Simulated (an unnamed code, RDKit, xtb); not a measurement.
**C3H10N2OSi: which of the isomers drawn lies lowest?**

A sample of isomers of C3H10N2OSi is drawn. Aim: find which of them has the lowest free energy at 298.15 K, then its properties. The sample is small against all isomers, and the most stable one of this formula need not be in it.

Plan: many cheap relaxations first (GFN2-xTB), then density-functional screening, relaxation at PBE0-D3(BJ)/def2-SVP, vibrations (at GFN2-xTB) and a final energy. The numbers are computed, not measured.

## 1. Possible bonding patterns

Isomers were taken from a list of plausible structures; this is a sample, not all of them. That gives 10 candidates.

```tsv
label	SMILES	spin
c064	C=CCN[Si@H](N)O	singlet
c117	CN(C)[SiH2]C(N)=O	singlet
c206	C=NN[SiH2]OCC	singlet
c323	C=C(C)[Si](N)(N)O	singlet
c451	O[SiH]1NCCCN1	singlet
c580	CC(=O)N(C)[SiH2]N	singlet
c584	CN1CCN[Si@@H]1O	singlet
c623	CCNC(=O)[SiH2]N	singlet
c671	CO[SiH]1NCCN1	singlet
c803	C=N[Si@H](O)N(C)C	singlet
```

Candidates are built by distance geometry, with a force field where one applies, in up to four conformers (letters a to d).

**Question.** With final energies at CCSD(T)/def2-SVP + MP2/def2-TZVPP - MP2/def2-SVP, which structure will this search put lowest in free energy, and by what margin?

| quantity | value |
| --- | --- |
| lowest structure found | O[SiH]1NCCCN1, singlet |
| next finalist | CN1CCN[Si@@H]1O, singlet, 6.8 kcal/mol higher in G |
| share at equilibrium, among the finalists | 100.0 % |

The lowest structure found is `O[SiH]1NCCCN1`. The margin of 6.8 kcal/mol over the next finalist is beyond the usual error of the last level; it says nothing of structures that weren't ranked. GFN2-xTB, HF/STO-3G, r2SCAN-D4/def2-SVP, PBE0-D3(BJ)/def2-SVP, HF/def2-SVP and MP2/def2-SVP already put its bonding pattern lowest among the structures in one piece. 5 minima inside the window were never screened. The search is not exhaustive (a finite list of starts, one conformer a finalist), so a lower isomer can't be ruled out. Only 10 drawn patterns were tried, so whole families of isomers are missing, and the result ranks this sample alone.
